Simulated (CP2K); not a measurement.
# AlSi3H6Cl (SMILES [AlH2][Si]1(Cl)[SiH2][SiH2]1) at IPEA1-xTB, part 2 of 2

CP2K 2026.2. Earlier steps stand in the parts before.

### Step 3. The doublet cation at the same level

qs.inp

```
&FORCE_EVAL
    METHOD Quickstep
    &DFT
        CHARGE 1
        MULTIPLICITY 2
        UKS T
        &QS
            METHOD XTB
            EPS_DEFAULT 1.0E-10
            &XTB
                GFN_TYPE TBLITE
                &TBLITE
                    METHOD IPEA1
                &END TBLITE
                CHECK_ATOMIC_CHARGES F
            &END XTB
        &END QS
        &POISSON
            PERIODIC NONE
            POISSON_SOLVER ANALYTIC
        &END POISSON
        &SCF
            SCF_GUESS ATOMIC
            EPS_SCF 1.0E-07
            MAX_SCF 150
            ADDED_MOS 4
            &DIAGONALIZATION
                ALGORITHM STANDARD
            &END DIAGONALIZATION
            &MIXING
                METHOD DIRECT_P_MIXING
                ALPHA 0.4
            &END MIXING
            &SMEAR ON
                METHOD FERMI_DIRAC
                ELECTRONIC_TEMPERATURE [K] 300
            &END SMEAR
        &END SCF
        &PRINT
            &MOMENTS
                PERIODIC F
                REFERENCE COM
                MAX_MOMENT 1
            &END MOMENTS
            &MO ON
                ENERGIES T
                OCCUPATION_NUMBERS T
                NDIGITS 6
                &EACH
                    QS_SCF 0
                &END EACH
                ADD_LAST NUMERIC
            &END MO
            &HIRSHFELD OFF
            &END HIRSHFELD
        &END PRINT
    &END DFT
    &SUBSYS
        &CELL
            ABC [angstrom] 14.1 15.9 14.9
            PERIODIC NONE
        &END CELL
        &COORD
            Al     0.190600     2.084100    -1.123200
            Si     0.614900     0.412600     0.413500
            Cl     1.765300     0.781900     2.091100
            Si    -1.095100    -0.815200     0.905900
            Si     0.524700    -1.719700    -0.269800
            H     -0.924300     3.275400    -0.769700
            H      0.892500     2.141400    -2.554400
            H     -2.315900    -0.496400     0.090900
            H     -1.221000    -1.240300     2.356200
            H      0.258200    -1.866700    -1.666200
            H      1.375300    -2.614100     0.546300
        &END COORD
        &TOPOLOGY
            &CENTER_COORDINATES
            &END CENTER_COORDINATES
        &END TOPOLOGY
    &END SUBSYS
    &PRINT
        &FORCES ON
        &END FORCES
    &END PRINT
&END FORCE_EVAL

&GLOBAL
    PROJECT qs
    RUN_TYPE ENERGY_FORCE
    PRINT_LEVEL MEDIUM
&END GLOBAL
```

On the command line:

```
OMP_NUM_THREADS=1 cp2k.psmp -i qs.inp -o qs.out
```

The log of the run:

```text
CP2K| version string:                                       CP2K version 2026.2
 CP2K| Input file name                                                    qs.inp

 GLOBAL| Basis set file name                                           BASIS_SET
 GLOBAL| Potential file name                                           POTENTIAL
 GLOBAL| Coordinate file name                                      __STD_INPUT__
 GLOBAL| Method name                                                        CP2K
 GLOBAL| Project name                                                         qs
 GLOBAL| Run type                                                   ENERGY_FORCE
 GLOBAL| FFT library                                                       FFTW3
 GLOBAL| Diagonalization library                                       ScaLAPACK
 GLOBAL| Global print level                                               MEDIUM
 GLOBAL| Total number of message passing processes                             1
 GLOBAL| Number of threads for this process                                    1
 GLOBAL| CPU model name            Intel(R) Xeon(R) Platinum 8375C CPU @ 2.90GHz

 CELL| Volume [angstrom^3]:                                          3340.431000
 CELL| Vector a [angstrom]:      14.100     0.000     0.000   |a| =    14.100000
 CELL| Vector b [angstrom]:       0.000    15.900     0.000   |b| =    15.900000
 CELL| Vector c [angstrom]:       0.000     0.000    14.900   |c| =    14.900000
 CELL| Angle (b,c), alpha [degree]:                                    90.000000
 CELL| Angle (a,c), beta  [degree]:                                    90.000000
 CELL| Angle (a,b), gamma [degree]:                                    90.000000
 CELL| Numerically orthorhombic:                                             YES
 CELL| Periodicity                                                          NONE

 GENERATE|  Preliminary Number of Bonds generated:                             0
 GENERATE|  Achieved consistency in connectivity generation.

                  #####   #####        #     #   #     #       #
                 #     # #     #      #    ##### #     #   # #####  ####
                 #     # #           #       #   ###   #       #   #    #
                 #     #  #####     #        #   #  #  #   #   #   ######
                 #   # #       #   #         #   #   # #   #   #   #
                 #    #  #     #  #          #   #  #  # # #   #    #   #
                  #### #  #####  #           #   ###   ##  #   #     ###

                                   IPEA1-xTB
                                 Version 0.0

 xTB| Parameter file                                             xTB1_parameters
 xTB| Basis expansion STO-NG                                                   6
 xTB| Basis expansion STO-NG for Hydrogen                                      4
 xTB| Repulsive pair potential accuracy                               0.1000E-09
 xTB| Repulsive enhancement factor                                      0.000000
 xTB| Halogen interaction potential                                            T
 xTB| Halogen interaction potential cutoff radius                         20.000
 xTB| Nonbonded interactions                                                   F
 xTB| vdW potential type:                                              DFTD3(BJ)
 xTB| D3 Dispersion: Parameter                                         dftd3.dat
 xTB| Huckel constants ks kp kd                        1.850     2.250     2.000
 xTB| Huckel constants ksp k2sh                                  2.080     2.850
 xTB| Mataga-Nishimoto exponent                                            2.000
 xTB| Repulsion potential exponent                                         1.500
 xTB| Coordination number scaling kcn(s) kcn(p) kc     0.006    -0.003    -0.005
 xTB| Electronegativity scaling                                           -0.007
 xTB| Halogen potential scaling kxr kx2                          1.300     0.440
 xTB| SCC mixer:                                                       AUTO
 xTB| tblite accuracy:                                                 1.000E+00
 xTB| tblite SCC mixer damping:                                            0.400
 xTB| tblite SCC mixer iterations:                                           250
 xTB| tblite SCC mixer memory:                                               250
 xTB| tblite SCC mixer solver:                                         GVD
 xTB| tblite SCC mixer omega0:                                         1.000E-02
 xTB| tblite SCC mixer min weight:                                     1.000E+00
 xTB| tblite SCC mixer max weight:                                     1.000E+05
 xTB| tblite SCC mixer weight factor:                                  1.000E-02

 ATOMIC KIND INFORMATION

  1. Atomic kind: Al                                    Number of atoms:       1

     Orbital Basis Set                                                 Al_STO-6G

       Number of orbital shell sets:                                           3
       Number of orbital shells:                                               3
       Number of primitive Cartesian functions:                               16
       Number of Cartesian basis functions:                                   10
       Number of spherical basis functions:                                    9
       Norm type:                                                              3

     AE Potential information for                                      Aluminium
       Gaussian exponent of the core charge distribution:               1.436369
       Electronic configuration (s p d ...):                       2   1   0   0

[... 122 lines left out ...]
 SCF WAVEFUNCTION OPTIMIZATION

  Step     Update method      Time    Convergence         Total energy    Change
  ------------------------------------------------------------------------------
     1 TBLite/Diag 0.40E+00    0.0     0.18437788       -14.0157566713 -1.40E+01
     2 TBLite/Diag 0.40E+00    0.0     0.15835886       -14.2237324667 -2.08E-01
     3 TBLite/Diag 0.40E+00    0.0     0.04591713       -14.2543779880 -3.06E-02
     4 TBLite/Diag 0.40E+00    0.0     0.00531045       -14.2546418644 -2.64E-04
     5 TBLite/Diag 0.40E+00    0.0     0.00356562       -14.2546741310 -3.23E-05
     6 TBLite/Diag 0.40E+00    0.0     0.00174520       -14.2547098806 -3.57E-05
     7 TBLite/Diag 0.40E+00    0.0     0.00047319       -14.2547123563 -2.48E-06
     8 TBLite/Diag 0.40E+00    0.0     0.00025359       -14.2547122501  1.06E-07
     9 TBLite/Diag 0.40E+00    0.0     0.00013604       -14.2547124911 -2.41E-07
    10 TBLite/Diag 0.40E+00    0.0     0.00006499       -14.2547125238 -3.27E-08
    11 TBLite/Diag 0.40E+00    0.0     0.00002423       -14.2547125310 -7.19E-09
    12 TBLite/Diag 0.40E+00    0.0     0.00000706       -14.2547125313 -2.83E-10
    13 TBLite/Diag 0.40E+00    0.0     0.00000194       -14.2547125313  9.14E-12
    14 TBLite/Diag 0.40E+00    0.0     0.00000188       -14.2547125313 -3.86E-11
    15 TBLite/Diag 0.40E+00    0.0     0.00000026       -14.2547125313 -9.36E-13
    16 TBLite/Diag 0.40E+00    0.0     0.00000004       -14.2547125313 -1.24E-14

  *** SCF run converged in    16 steps ***

  Core Hamiltonian energy:                                    -14.46576121888410
  Repulsive potential energy:                                   0.13780412657391
  Electrostatic energy:                                         0.08079516334471
  Self-consistent dispersion energy:                            0.00000000000000
  Non-self consistent dispersion energy:                       -0.00569994835979
  Correction for halogen bonding:                               0.00000000000000
  Electronic entropic energy:                                  -0.00030224456934
  Fermi energy:                                                -0.49579369397186

  Total energy:                                               -14.25471253129479
  Total energy (extrapolated to T->0):                        -14.25456140901012

 MULLIKEN POPULATION ANALYSIS

 # Atom  Element  Kind  Atomic population (alpha,beta)   Net charge  Spin moment
      1   Al         1           1.358485     1.266123     0.375392     0.092363
      2   Si         2           1.988447     1.776153     0.235400     0.212294
      4   Si         2           2.026923     1.738987     0.234090     0.287936
[... 7 lines of this table left out ...]
     11   H          4           0.488460     0.496284     0.015257    -0.007824
 # Total charge and spin        13.963006    13.036994     1.000000

 TB_DIPOLE| Dipole type                                             non-periodic
 TB_DIPOLE| Ref. Point [Bohr]      14.67208910      14.68972849      15.14782446
 TB_DIPOLE| Moment [a.u.]          -0.70356829      -0.56314254      -0.87869227
 TB_DIPOLE| Moment [Debye]         -1.78829204      -1.43136543      -2.23341275
 TB_DIPOLE| Derivative [a.u.]       0.00000000       0.00000000       0.00000000

 MO| ALPHA EIGENVALUES AND OCCUPATION NUMBERS
 MO|
 MO|  Index      Eigenvalue [a.u.]        Eigenvalue [eV]             Occupation
 MO|      1              -1.077963             -29.332862               1.000000
 MO|      2              -0.890750             -24.238546               1.000000
 MO|      3              -0.762241             -20.741630               1.000000
[... 53 lines of this table left out ...]
 MO|     57               6.081119             165.475671               0.000000
 MO| Sum:                                                              13.963006
 MO| E(Fermi):           -0.495794 a.u.        -13.491233 eV

 MO| BETA EIGENVALUES AND OCCUPATION NUMBERS
 MO|
 MO|  Index      Eigenvalue [a.u.]        Eigenvalue [eV]             Occupation
 MO|      1              -1.076865             -29.302975               1.000000
 MO|      2              -0.884020             -24.055410               1.000000
 MO|      3              -0.757640             -20.616428               1.000000
[... 13 lines of this table left out ...]
 MO|     17              -0.367550             -10.001543               0.000000
 MO| Sum:                                                              13.036994
 MO| E(Fermi):           -0.495794 a.u.        -13.491233 eV

 ENERGY| Total FORCE_EVAL ( QS ) energy [hartree]            -14.254712531294793

 FORCES| Atomic forces [hartree/bohr]
 FORCES|   Atom     x               y               z               |f|
 FORCES|      1 -1.30003663E-02  4.05873115E-02 -2.32778210E-02   4.85612637E-02
 FORCES|      2  6.98480086E-02  5.97292597E-02  2.88125479E-02   9.63145456E-02
 FORCES|      3 -1.14901530E-02 -2.55581408E-03 -2.21438892E-02   2.50780308E-02
[... 8 lines of this table left out ...]
 FORCES| Sum     1.73472348E-17  2.24646690E-16 -1.00613962E-16
 FORCES| Total atomic force                                       2.46759460E-16

 MEMORY| Estimated peak process memory [MiB]                                 194

 -------------------------------------------------------------------------------
 ----                             MULTIGRID INFO                            ----
 -------------------------------------------------------------------------------
 total grid count     :          3540              cutoff [a.u.]            1.00

 -------------------------------------------------------------------------------
 -                                                                             -
 -                                T I M I N G                                  -
 -                                                                             -
 -------------------------------------------------------------------------------
 SUBROUTINE                       CALLS  ASD         SELF TIME        TOTAL TIME
                                MAXIMUM       AVERAGE  MAXIMUM  AVERAGE  MAXIMUM
 CP2K                                 1  1.0    0.004    0.004    0.106    0.106
 qs_forces                            1  2.0    0.000    0.000    0.095    0.095
 qs_energies                          1  3.0    0.000    0.000    0.085    0.085
 scf_env_do_scf                       1  4.0    0.000    0.000    0.078    0.078
 scf_env_do_scf_inner_loop           16  5.0    0.002    0.002    0.078    0.078
 qs_scf_new_mos                      16  6.0    0.000    0.000    0.069    0.069
 cp_dbcsr_plus_fm_fm_t               36  7.9    0.000    0.000    0.031    0.031
 calculate_dm_sparse                 34  7.0    0.000    0.000    0.030    0.030
 dbcsr_multiply_generic              36  8.9    0.001    0.001    0.023    0.023
 eigensolver                         33  7.0    0.001    0.001    0.021    0.021
 cp_fm_syevd                         33  8.0    0.000    0.000    0.016    0.016
 copy_dbcsr_to_fm                    64  7.4    0.001    0.001    0.014    0.014
 dbcsr_complete_redistribute        135  9.2    0.007    0.007    0.014    0.014
 cp_fm_syevd_base                    33  9.0    0.013    0.013    0.013    0.013
 make_m2s                            72  9.9    0.001    0.001    0.012    0.012
 -------------------------------------------------------------------------------

 -------------------------------------------------------------------------------
```

It took 1.1 s on 1 thread of Intel Xeon Platinum 8375C at 2.90GHz (Ice Lake), shared host; peak memory 0.19 GiB.

### Step 4. Summary of results

The summary covers parts 1 to 2.

At IPEA1-xTB:

| quantity | value |
| --- | --- |
| singlet AlSi3H6Cl: total energy | -14.69001 Eh |
| singlet AlSi3H6Cl: dipole moment (from atomic charges alone) | 0.79 D |
| singlet AlSi3H6Cl: HOMO energy | -10.33 eV |
| singlet AlSi3H6Cl: LUMO energy | -8.30 eV |
| singlet AlSi3H6Cl: HOMO–LUMO gap | 2.03 eV |
| singlet AlSi3H6Cl: largest force on an atom | 5.101 eV/Å |
| doublet cation: total energy | -14.25471 Eh |
| doublet cation: HOMO energy (highest over α and β) | -13.58 eV |
| doublet cation: LUMO energy (lowest over α and β) | -13.41 eV |
| doublet cation: largest force on an atom | 5.787 eV/Å |
| vertical ionisation energy (to the doublet cation) | 11.845 eV |

In words: Removing an electron at fixed nuclei costs 11.85 eV (273 kcal/mol). The largest force (singlet AlSi3H6Cl) is 5.10 eV/Å: the shape isn't a stationary point for this species at this level. xTB total energies overstate such differences by several eV unless an empirical shift is taken off; none is applied here. The dipole (singlet AlSi3H6Cl) comes from point charges on the atoms alone, without atomic dipoles, so it is partial.
